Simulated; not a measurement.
**BH3 (borane) at B3LYP/def2-TZVPPD**

Aim: the electronic atomisation energy of BH3 (borane) at B3LYP/def2-TZVPPD, from 3 runs. 

Program for the calculation: unnamed code.

32 further runs of the same task are left out: 32 set aside as unsound or not needed.

### 1 The molecule

BH3: 4 atoms, total charge 0, spin state singlet. As SMILES, `B`. Geometry: relaxed at PBE0-D4/def2-TZVP.

Bond lengths: B1–H2 1.193 Å, B1–H3 1.193 Å, B1–H4 1.193 Å. Angles: H2–B1–H3 120.0°, H2–B1–H4 120.0°, H3–B1–H4 120.0°.

### 2 The energy at B3LYP/def2-TZVPPD

run.yaml

```yaml
crystal:
  periodic: [false, false, false]
  atoms:
    - {symbol: B, position_ang: [0.013900, -0.015100, -0.005100]}
    - {symbol: H, position_ang: [0.982200, 0.381700, 0.568800]}
    - {symbol: H, position_ang: [-0.276200, -1.171800, 0.043000]}
    - {symbol: H, position_ang: [-0.664400, 0.744900, -0.626900]}
basis:
  gaussian:
    orbitals: def2-TZVPPD.json
hamiltonian:
  xc: {name: B3LYP}
accuracy: high
output:
  orbitals: {seedname: orbitals}
```

The basis set def2-TZVPPD is read from a file made from the Basis Set Exchange's data (not shown).

The run is started by

```bash
dft run run.yaml --threads 1 --pin off --max-ram 3480MiB --events-out events.jsonl --progress --plain --runs-dir runs
```

The log of the run:

```text
Warning: RAYON_NUM_THREADS=1 ignored (pool sized by the plan → 1); use --threads N
Functional definition: B3LYP
  name "B3LYP"
  parameter a0 = 0.2
  parameter ax = 0.72
  parameter ac = 0.81
  exchange = (1 - a0 - ax)*slater_x + ax*b88_x + a0*exact_x
  correlation = (1 - ac)*vwn_rpa_c + ac*lyp_c
1349 factors; integrals over basis functions are off by at most 2.9e-9 eV
mean field evaluation 1: about -723.5419 eV, gradient 1.7e1 eV
mean field evaluation 2: about -724.1065 eV, gradient 1.1e1 eV
mean field evaluation 4: about -724.4912 eV, gradient 3.6e-2 eV
mean field evaluation 8: about -724.4901 eV, gradient 1.8e-4 eV
mean field -724.49008356 eV, -26.6245194937 hartree, gradient 5.8e-8 eV, S^2 0.000000; 0 other end points of the search recorded, 0 dependent functions left out
reference -724.49011691 eV, -26.6245207192 hartree; 4, 4 occupied and 84, 84 virtual orbitals, 1349 factors
Total energy: -724.49011691 eV, -26.6245207192 hartree
```

Wall time 1.8 s (1 thread of Arm Neoverse V2, shared host); peak memory 0.16 GiB.

### 3 The B atom

job.yaml

```yaml
crystal:
  periodic: [false, false, false]
  atoms:
    - {symbol: B, position_ang: [0.000000, 0.000000, 0.000000]}
basis:
  gaussian:
    orbitals: def2-TZVPPD.json
magnetization:
  spin_polarized: true
  initial_magnetization: 1
hamiltonian:
  xc: {name: B3LYP}
accuracy: high
```

The basis set def2-TZVPPD is read from a file made from the Basis Set Exchange's data (not shown).

Run the same way, it converges to -24.66397 Eh (log not shown).

### 4 The H atom

molecule.yaml

```yaml
crystal:
  periodic: [false, false, false]
  atoms:
    - symbol: H
      position_ang: [0.000000, 0.000000, 0.000000]
basis:
  gaussian:
    orbitals: def2-TZVPPD.json
magnetization:
  spin_polarized: true
  initial_magnetization: 1
hamiltonian:
  xc: {name: B3LYP}
accuracy: high
```

The basis set def2-TZVPPD is read from a file made from the Basis Set Exchange's data (not shown).

The run is started by

```bash
dft run molecule.yaml --threads 1 --pin off --max-ram 3480MiB --events-out events.jsonl --progress --plain --runs-dir runs
```

The log of the run:

```text
Warning: RAYON_NUM_THREADS=1 ignored (pool sized by the plan → 1); use --threads N
Functional definition: B3LYP
  name "B3LYP"
  parameter a0 = 0.2
  parameter ax = 0.72
  parameter ac = 0.81
  exchange = (1 - a0 - ax)*slater_x + ax*b88_x + a0*exact_x
  correlation = (1 - ac)*vwn_rpa_c + ac*lyp_c
117 factors; integrals over basis functions are off by at most 2.6e-9 eV
mean field evaluation 1: about -13.6642 eV, gradient 1.1e-1 eV
mean field evaluation 2: about -13.6641 eV, gradient 1.1e-1 eV
mean field evaluation 4: about -13.6643 eV, gradient 4.1e-4 eV
mean field evaluation 8: about -13.6643 eV, gradient 2.3e-8 eV
mean field -13.66428989 eV, -0.5021533915 hartree, gradient 2.3e-8 eV, S^2 0.750000; 0 other end points of the search recorded, 0 dependent functions left out
reference -13.66431255 eV, -0.5021542241 hartree; 1, 0 occupied and 16, 17 virtual orbitals, 117 factors
Total energy: -13.66431255 eV, -0.5021542241 hartree
```

It took 0.12 s on 1 thread of Arm Neoverse V2, shared host.

### 5 Summary of results

Level: B3LYP/def2-TZVPPD.

| quantity | value |
| --- | --- |
| molecule: total energy | -26.62452 Eh |
| molecule: HOMO energy | -9.74 eV |
| molecule: LUMO energy | -2.23 eV |
| molecule: HOMO–LUMO gap | 7.50 eV |
| B atom: total energy | -24.66397 Eh |
| B atom: ⟨S²⟩ | 0.754 |
| H atom: total energy | -0.50215 Eh |
| H atom: ⟨S²⟩ | 0.750 |
| electronic atomisation energy | 12.356 eV |

**Reading.** Taking the molecule apart into free atoms costs 12.36 eV (1192 kJ/mol), before zero-point energy and without spin-orbit coupling.
